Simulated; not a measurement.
# Ge: what a guessed cell relaxes into, part 3 of 3

The task: take a trial cell of Ge to zero force and stress.

DFT PBE, scalar-relativistic, plane waves, PAW. The steps go on from the part before.

## Step 4: Relaxation on the finer mesh

The end of the coarse run is made exact in the group found at a tolerance of 0.06 Å and reduced to its primitive cell.

Input file input.yaml:

```yaml
crystal:
  lattice:
    - [4.0970357869, 2.3654247145, 2.0530804555]
    - [-4.0970357869, 2.3654247145, 2.0530804555]
    - [0.0, -4.7308494289, 2.0530804555]
  atoms:
    - { symbol: Ge, position: [0.2054059677, 0.2054059677, 0.2054059677] }
    - { symbol: Ge, position: [0.7945940323, 0.7945940323, 0.7945940323] }
    - { symbol: Ge, position: [0.5637760739, 0.4362239261, 0.0] }
    - { symbol: Ge, position: [0.0, 0.5637760739, 0.4362239261] }
    - { symbol: Ge, position: [0.4362239261, 0.0, 0.5637760739] }
basis:
  ecutwfc: 420
kpoints:
  mp_grid: { grid: [12, 12, 12] }
hamiltonian:
  xc: pbe
scf:
  occupations: { method: gaussian, width: 0.1 }
output:
  forces: true
  stress: true
  eigenvalues: true
relax:
  adjacent_minimum: "off"
  f_tol: 0.01
  max_steps: 80
  cell: { stress_tol: 0.05 }
```

Started as:

```bash
dft run input.yaml --threads 1 --pin off --max-ram 2560MiB --backend cpu --events-out ev --progress --plain --runs-dir out
```

What it wrote:

```text
Warning: RAYON_NUM_THREADS=1 ignored (pool sized by the plan → 1); use --threads N
Engine: dft, aarch64-unknown-linux-gnu
Pseudopotentials: kind: paw
Pseudopotential: Ge, paw, valence charge 14, recommended cutoff 420 eV (normal), Ge.paw
Functional definition: PBE
  parameter kappa = 0.804
  parameter beta = 0.06672455060314922
  exchange = pbe_x(kappa = kappa, mu = beta*pi^2/3)
  correlation = pbe_c(beta = beta)
Crystal: 5 atoms, lattice volume = 119.381 Å³
Basis set: ecut = 420 eV, 2323 PW (Γ), exchange–correlation on 72×72×72 points (8 copies of the dense FFT grid, shifted against one another)
Bands: 42, of which v1, the nominal top of the filled ones, is band 35 counted from 1 (34 counted from 0)
Symmetry: 6 space group operations
Space group: R32 (ITA 155), of the structure as read, at distance tolerance 4.9e-5 Å
k-points: 189 of 1728 (time reversal used)
Non-local potential: Ge, projectors of the file, l = 0: 2, l = 1: 2, l = 2: 3, l = 3: 1
PAW form: soft (Blöchl's): semilocal exchange-correlation on the pseudo side does not see the compensation charge
PAW one-centre angular grid: Ge, 590 points (default); XC on 64 Gauss nodes
Initial density: superposition of atomic densities (neutral atoms: chi_scale 0, normalization atom), corrected by the library's trained network
Initial wavefunctions: pseudopotential atomic-orbital guess
Functional: x = pbe(κ = 0.804, μ = 0.2195149727645171), c = pbe(β = 0.06672455060314922)
SCF iter   1: F=—  HF=-21473.627185 eV  |F-HF|=—  |Δ(HF+E_count)|=         —  Δρ=2.11e-3  dr2=7.35e-3  ethr=1.77e-3  ⟨swp⟩=5.9  Hψ=28972  notcnv=0
preconditioner: auto → Kerker (q_TF=auto, 2.496 Å⁻¹)  [metal: Δε(μ)=0.030 eV  Ē_g=22.022 eV  σ=0.100 eV  W_gap=0.17  n_scr=24 (ndim 8)  ℏωp=28.4 eV  f_vac=0.070  D(μ)=1.03/eV (n_scr^D=0)]
SCF iter   2: F=—  HF=-21473.625416 eV  |F-HF|=—  |Δ(HF+E_count)|=   1.77e-3  Δρ=1.35e-3  dr2=3.42e-3  ethr=1.05e-5  ⟨swp⟩=2.0  Hψ=14175  notcnv=0
SCF iter   3: F=—  HF=-21473.625389 eV  |F-HF|=—  |Δ(HF+E_count)|=   2.66e-5  Δρ=7.47e-4  dr2=9.33e-4  ethr=4.89e-6  ⟨swp⟩=2.0  Hψ=14181  notcnv=0
SCF iter   4: F=—  HF=-21473.625268 eV  |F-HF|=—  |Δ(HF+E_count)|=   1.21e-4  Δρ=3.41e-4  dr2=1.00e-4  ethr=1.33e-6  ⟨swp⟩=2.5  Hψ=11980  notcnv=0
SCF iter   5: F=—  HF=-21473.625204 eV  |F-HF|=—  |Δ(HF+E_count)|=   6.38e-5  Δρ=7.35e-5  dr2=7.51e-6  ethr=1.43e-7  ⟨swp⟩=2.0  Hψ=14190  notcnv=0
SCF iter   6: F=—  HF=-21473.625245 eV  |F-HF|=—  |Δ(HF+E_count)|=   4.04e-5  Δρ=3.70e-5  dr2=1.27e-6  ethr=1.07e-8  ⟨swp⟩=2.0  Hψ=14194  notcnv=0
SCF iter   7: F=—  HF=-21473.625244 eV  |F-HF|=—  |Δ(HF+E_count)|=   4.21e-7  Δρ=2.07e-5  dr2=3.91e-7  ethr=1.81e-9  ⟨swp⟩=2.0  Hψ=14189  notcnv=0
SCF iter   8: F=-21473.625244 eV  HF=-21473.625244 eV  |F-HF|=3.28e-8  |Δ(HF+E_count)|=   6.40e-8  Δρ=5.93e-6  dr2=4.74e-8  ethr=1.43e-10  ⟨swp⟩=6.1  Hψ=33575  notcnv=0
SCF 1 converged in 8 iterations: F = -21473.625244 eV  dr2 = 4.74e-8
relax step   1: F+E_penalty+E_count = -21473.62524436 eV  Δ(F+E_penalty+E_count) = +0.000e0 eV  max|allowed force component| = 2.174e-2 eV/Å  Δτ_max = 0.0000 Å  P = -0.054 GPa  Ω = 119.381 Å³  (8 SCF iters, dr2 threshold 1.00e-7 eV, accepted)
Crystal: 5 atoms, lattice volume = 119.328 Å³
Initial density: handed on by an earlier stage of this run
Initial wavefunctions: those handed on with the density
iter 1 solved again at ethr=1.43e-8 eV; its pass at ethr=3.10e-3 eV (dr2=1.00e-5 eV) is discarded
SCF iter   1: F=—  HF=-21473.625334 eV  |F-HF|=—  |Δ(HF+E_count)|=         —  Δρ=1.19e-4  dr2=1.10e-5  ethr=1.43e-8  ⟨swp⟩=2.0  Hψ=34026  notcnv=0
preconditioner: auto → Kerker (q_TF=auto, 2.496 Å⁻¹)  [metal: Δε(μ)=0.029 eV  Ē_g=22.023 eV  σ=0.100 eV  W_gap=0.16  n_scr=24 (ndim 8)  ℏωp=28.4 eV  f_vac=0.073  D(μ)=1.01/eV (n_scr^D=0)]
SCF iter   2: F=—  HF=-21473.625373 eV  |F-HF|=—  |Δ(HF+E_count)|=   3.93e-5  Δρ=6.77e-5  dr2=4.63e-6  ethr=1.43e-8  ⟨swp⟩=1.0  Hψ=7938  notcnv=0
SCF iter   3: F=—  HF=-21473.625373 eV  |F-HF|=—  |Δ(HF+E_count)|=   4.49e-7  Δρ=1.33e-5  dr2=4.00e-7  ethr=6.62e-9  ⟨swp⟩=3.0  Hψ=12869  notcnv=0
SCF iter   4: F=—  HF=-21473.625373 eV  |F-HF|=—  |Δ(HF+E_count)|=   3.45e-8  Δρ=7.83e-6  dr2=1.47e-7  ethr=5.71e-10  ⟨swp⟩=2.0  Hψ=12718  notcnv=0
SCF iter   5: F=-21473.625373 eV  HF=-21473.625373 eV  |F-HF|=1.76e-8  |Δ(HF+E_count)|=   2.49e-8  Δρ=3.79e-6  dr2=3.31e-8  ethr=7.74e-11  ⟨swp⟩=4.0  Hψ=23839  notcnv=0
SCF 2 converged in 5 iterations: F = -21473.625373 eV  dr2 = 3.31e-8
relax step   2: F+E_penalty+E_count = -21473.62537275 eV  Δ(F+E_penalty+E_count) = -1.284e-4 eV  max|allowed force component| = 2.952e-3 eV/Å  Δτ_max = 0.0021 Å  P = -0.001 GPa  Ω = 119.328 Å³  energy of the carried Pulay correction = +8.067e-6 eV  (5 SCF iters, dr2 threshold 5.42e-8 eV, accepted)
Initial wavefunctions: pseudopotential atomic-orbital guess (no wavefunctions were taken with the density)
iter 1 solved again at ethr=2.31e-7 eV; its pass at ethr=3.10e-3 eV (dr2=1.62e-4 eV) is discarded
SCF iter   1: F=—  HF=-21473.625321 eV  |F-HF|=—  |Δ(HF+E_count)|=         —  Δρ=4.18e-6  dr2=3.40e-8  ethr=2.31e-7  ⟨swp⟩=2.0  Hψ=45055  notcnv=0
eigensolver tolerance schedule: the retry pair's looser diagonalisation over-reported the residual by 4754.22 of it (diagonalisation noise at 0.55 of the residual, at the tolerance the schedule requests for it); recorded, not acted on — ethr = c·dr2/N_el stays at c = 1.0e-1
SCF iter   2: F=—  HF=-21473.625364 eV  |F-HF|=—  |Δ(HF+E_count)|=   4.30e-5  Δρ=2.86e-6  dr2=2.19e-8  ethr=4.85e-11  ⟨swp⟩=2.1  Hψ=14610  notcnv=0
SCF iter   3: F=—  HF=-21473.625364 eV  |F-HF|=—  |Δ(HF+E_count)|=   1.64e-8  Δρ=2.29e-6  dr2=6.46e-9  ethr=3.13e-11  ⟨swp⟩=2.0  Hψ=14557  notcnv=0
SCF iter   4: F=—  HF=-21473.625364 eV  |F-HF|=—  |Δ(HF+E_count)|=   1.03e-9  Δρ=1.10e-6  dr2=1.82e-9  ethr=9.24e-12  ⟨swp⟩=2.0  Hψ=14551  notcnv=0
SCF iter   5: F=—  HF=-21473.625364 eV  |F-HF|=—  |Δ(HF+E_count)|=  3.27e-10  Δρ=3.47e-7  dr2=1.72e-10  ethr=2.60e-12  ⟨swp⟩=2.0  Hψ=14565  notcnv=0
SCF iter   6: F=-21473.625364 eV  HF=-21473.625364 eV  |F-HF|=1.82e-11  |Δ(HF+E_count)|=  7.28e-12  Δρ=1.22e-7  dr2=1.00e-11  ethr=1.00e-12  ⟨swp⟩=4.1  Hψ=23979  notcnv=0
SCF 3 converged in 6 iterations: F = -21473.625364 eV  dr2 = 1.00e-11
relax step   3: F+E_penalty+E_count = -21473.62536405 eV  Δ(F+E_penalty+E_count) = +8.699e-6 eV  max|allowed force component| = 2.930e-3 eV/Å  Δτ_max = 0.0000 Å  P = -0.001 GPa  Ω = 119.328 Å³  stress off target by 1.38e-2 GPa  SCF on the basis re-selected at this cell (its energy is not comparable with the rows above)  (6 SCF iters)
basis re-selected at this cell: Δ(F+E_penalty+E_count) = +8.699e-6 eV, ΔP = +0.000 GPa vs the last step (what re-selecting the basis moved, of the pressure what is left beyond the Pulay correction that the steps carried, after the strain that the cell walked since its last selection, with what the two solves' SCF thresholds leave and, on support functions, any second-order correction that the steps lacked; it is no measure of the basis error at this ecutwfc). This SCF's stress stands 1.38e-2 GPa from its target on what of the cell is left free (relax.cell.stress_tol is 5.00e-2 GPa) and its largest allowed force component is 2.93e-3 eV/Å (relax.f_tol is 1.00e-2 eV/Å): within both
SCF converged after 6 iterations
Free energy (F): -21473.625364 eV
Harris-Foulkes:  -21473.625364 eV  (|F-HF|=1.82e-11)
Internal energy: -21473.620305 eV  (E = F + TS)
E sigma→0 (E₀):  -21473.622834 eV
Entropy (-TS):   -0.005059 eV (-1.012 meV/atom)
Fermi energy:    7.708489 eV
--- Per-component energies (eV) ---
  E_band       = -789.514000
  E_kinetic    = 552.293769
  E_local      = -12529.577212  (includes V_loc(G=0)·N_el)
  E_nonlocal   = 2086.370679
  E_hartree    = 5487.412397
  E_xc         = -375.854733
  E_vxc        = -320.142528  (∫ρ·V_xc dr)
  E_paw        = -10093.162221  (= ΣΔE_a)
  E_vpaw       = -1553.284701  (= ΣTr[D̂ρ^β])
  E_aug_tail   = 0.001446  (compensation charges beyond the density's cutoff)
  E_ewald      = -6601.104429
  E_smearing   = -0.005059  (= −TS)
  E_closure    = -0.000000  (closes the sum)
  Σ components = -21473.625364   (vs F -21473.625364, Δ=0.00e0)
--- Forces (eV/Å), atoms counted from 1 ---
  atom   1  Ge    -0.00000000    -0.00000000    -0.00061366
  atom   2  Ge    -0.00000000     0.00000000     0.00061366
  atom   3  Ge     0.00292956    -0.00000000    -0.00000000
  atom   4  Ge    -0.00146478     0.00253707    -0.00000000
  atom   5  Ge    -0.00146478    -0.00253707     0.00000000
  max |Σ_I F_I| component: 1.96e-17 eV/Å
--- Stress (GPa, compression-positive) ---
        0.006028      -0.000000      -0.000000
       -0.000000       0.006028      -0.000000
       -0.000000      -0.000000      -0.013766
  P = ⅓ Tr σ = -0.0006 GPa (-0.006 kbar)
--- Band table (eV; the first three rows and the last of 189) ---
  k-point 0: bands = ["-17.0089", "-16.9831", "-16.9831", "-16.9337", "-16.9337", "-16.9054", "-16.9054", "-16.8749", "-16.8749", "-16.8215", "-16.8215", "-16.8029", "-16.7914", "-16.7705", "-16.7275", "-16.7275", "-16.7206", "-16.7206", "-16.7203", "-16.6675", "-16.6675", "-16.6674", "-16.6261", "-16.6003", "-16.6003", "-4.5060", "0.2783", "0.6052", "0.6052", "1.0816", "4.6258", "4.6258", "5.0788", "5.3439", "5.3439", "8.8060", "8.9251", "8.9251", "12.4291", "12.4923", "12.4923", "13.0905"]
  k-point 1: bands = ["-17.0078", "-16.9836", "-16.9820", "-16.9354", "-16.9323", "-16.9065", "-16.9055", "-16.8800", "-16.8688", "-16.8258", "-16.8177", "-16.8100", "-16.7862", "-16.7686", "-16.7295", "-16.7274", "-16.7262", "-16.7202", "-16.7129", "-16.6717", "-16.6683", "-16.6636", "-16.6251", "-16.6014", "-16.6000", "-4.4636", "-0.0752", "0.3047", "1.0326", "1.2111", "4.5489", "4.6493", "5.0967", "5.2545", "5.7343", "8.5552", "8.9853", "9.2868", "11.8412", "12.3254", "12.4338", "12.7015"]
  k-point 2: bands = ["-17.0045", "-16.9836", "-16.9799", "-16.9368", "-16.9322", "-16.9087", "-16.9064", "-16.8827", "-16.8633", "-16.8297", "-16.8229", "-16.8127", "-16.7807", "-16.7641", "-16.7373", "-16.7268", "-16.7258", "-16.7190", "-16.7059", "-16.6759", "-16.6705", "-16.6607", "-16.6224", "-16.6033", "-16.6005", "-4.3367", "-0.6804", "0.0688", "1.3758", "1.4131", "4.4854", "4.6877", "5.1264", "5.5507", "6.2027", "8.3689", "9.1433", "9.7379", "11.2052", "11.5181", "11.9813", "12.1504"]
  k-point 188: bands = ["-16.9954", "-16.9877", "-16.9877", "-16.9306", "-16.9306", "-16.9060", "-16.9060", "-16.8746", "-16.8746", "-16.8398", "-16.8063", "-16.7946", "-16.7946", "-16.7653", "-16.7347", "-16.7264", "-16.7264", "-16.7096", "-16.7096", "-16.6938", "-16.6695", "-16.6695", "-16.6218", "-16.6004", "-16.6004", "-2.1719", "-1.8093", "-1.8093", "-0.7849", "3.3520", "3.3520", "3.8866", "4.8146", "7.8679", "7.8679", "8.6370", "10.8983", "10.8983", "11.5282", "12.0295", "12.5959", "13.8468"]
--- Relaxed structure (2 steps of the walk, 2 accepted, 1 SCFs on fresh bases) ---
  F+E_penalty+E_count = -21473.62536405 eV   max|allowed force component| = 2.930e-3 eV/Å   (the final SCF, on the basis selected at the relaxed cell)
  cell:  # Å, volume = 119.3281 Å³
    - [4.0976646960030125, 2.36578781530282, 2.0515361383200044]
    - [-4.0976646960030125, 2.36578781530282, 2.0515361383200044]
    - [-4.548814100015244e-20, -4.731575630555677, 2.05153613837762]
  atoms:
    - { symbol: Ge, position: [0.20551532524405655, 0.20551532524405655, 0.20551532524405658] }
    - { symbol: Ge, position: [0.7944846747559433, 0.7944846747559433, 0.7944846747559434] }
    - { symbol: Ge, position: [0.5640315620662835, 0.4359684379337164, 5.551115123125783e-17] }
    - { symbol: Ge, position: [-1.1102230246251565e-16, 0.5640315620662835, 0.43596843793371653] }
    - { symbol: Ge, position: [0.4359684379337164, -5.551115123125783e-17, 0.5640315620662835] }
```

Wall time 4 min (1 thread of Arm Neoverse V2, shared host); peak memory 0.85 GiB.

Relaxation path:

```csv
step,energy from step 1 (eV/cell),largest force component (eV/Å),pressure (GPa),volume (Å³)
1,0.0000,0.0217,-0.05,119.38
2,-0.0001,0.0030,0.00,119.33
3,-0.0001,0.0029,0.00,119.33
```

Step 1 is the start. Step 3 repeats the geometry before it on a plane-wave basis chosen anew for that cell, so its energy need not be comparable with the rows above.

Lengths and angles in the start's conventional setting:

|  | before | after | change |
| --- | --- | --- | --- |
| a (Å) | 8.194 | 8.195 | 0.0 % |
| b (Å) | 8.194 | 8.195 | 0.0 % |
| c (Å) | 6.159 | 6.155 | -0.1 % |
| volume (Å³/atom) | 23.88 | 23.87 | 0.0 % |
| shortest distance (Å) | 2.519 | 2.516 | -0.1 % |
| space group (0.01 Å) | R32 | R32 | same |

The run keeps the 6 symmetry operations of the start, so it could not have lowered the symmetry.

## Step 5: Changing settings: xc pbesol

Input file input.yaml:

```yaml
crystal:
  lattice:
    - [4.097664696, 2.3657878153, 2.0515361383]
    - [-4.097664696, 2.3657878153, 2.0515361383]
    - [0.0, -4.7315756306, 2.0515361384]
  atoms:
    - { symbol: Ge, position: [0.2055153252, 0.2055153252, 0.2055153252] }
    - { symbol: Ge, position: [0.7944846748, 0.7944846748, 0.7944846748] }
    - { symbol: Ge, position: [0.5640315621, 0.4359684379, 0.0] }
    - { symbol: Ge, position: [0.0, 0.5640315621, 0.4359684379] }
    - { symbol: Ge, position: [0.4359684379, 0.0, 0.5640315621] }
basis:
  ecutwfc: 420
kpoints:
  mp_grid: { grid: [12, 12, 12] }
hamiltonian:
  xc: pbesol
scf:
  occupations: { method: gaussian, width: 0.1 }
output:
  forces: true
  eigenvalues: true
  stress: true
```

Started as:

```bash
dft run input.yaml --threads 1 --pin off --max-ram 2560MiB --backend cpu --events-out ev --progress --plain --runs-dir out
```

What it wrote (excerpt; [...] marks lines left out):

```text
Warning: RAYON_NUM_THREADS=1 ignored (pool sized by the plan → 1); use --threads N
[...]
Pseudopotentials: kind: paw
Pseudopotential: Ge, paw, valence charge 14, recommended cutoff 420 eV (normal), Ge.paw
Functional definition: PBEsol
[...]
Crystal: 5 atoms, lattice volume = 119.328 Å³
Basis set: ecut = 420 eV, 2323 PW (Γ), exchange–correlation on 72×72×72 points (8 copies of the dense FFT grid, shifted against one another)
[...]
  atom   2  Ge    -0.00000000    -0.00000000    -0.00363372
  atom   3  Ge     0.06525245     0.00000000     0.00000000
  atom   4  Ge    -0.03262623     0.05651028    -0.00000000
  atom   5  Ge    -0.03262623    -0.05651028     0.00000000
[...]
--- Stress (GPa, compression-positive) ---
       -2.606340       0.000000       0.000000
        0.000000      -2.606340      -0.000000
        0.000000      -0.000000      -2.882923
  P = ⅓ Tr σ = -2.6985 GPa (-26.985 kbar)
--- Band table (eV; the first three rows and the last of 189) ---
[...]
```

Run time: 81 s. Hardware: 1 thread of Arm Neoverse V2, shared host; peak memory 0.8 GiB.

| run | ending | energy change | pressure (GPa) | gap (eV) | force (eV/Å) | cycles | time |
| --- | --- | --- | --- | --- | --- | --- | --- |
| step 4 | converged | - | 0.0 | 0.00 | 0.00 | - | 4 min |
| variant | converged | not comparable | -2.7 | 0.00 | 0.07 | 9 | 81 s |

Total energies don't compare across a change of functional; the pressure goes from 0.0 to -2.7 GPa and the largest force goes from 0.00 to 0.07 eV/Å. At this fixed cell a lower pressure means that this functional prefers a smaller volume than the reference.

## Step 6: Results

The summary covers parts 1 to 3.

```
                              quantity                                                                       value
symmetry at the end (tolerance 0.05 Å)                                                   space group R32 (No. 155)
                     conventional cell  a = 8.195 Å, b = 8.195 Å, c = 6.155 Å, α = 90.00°, β = 90.00°, γ = 120.00°
                                volume                                                               23.87 Å³/atom
        energy over the standard state                                                               +0.26 eV/atom
                       gap on the mesh                                                                none (metal)
```

**Reading.** The space group R32 (No. 155) is kept, at nearly the size of the first guess. It lies above the element's standard state, so it is metastable at best. No finished test with a distortion of lower symmetry is shown, so the end may be a saddle point.
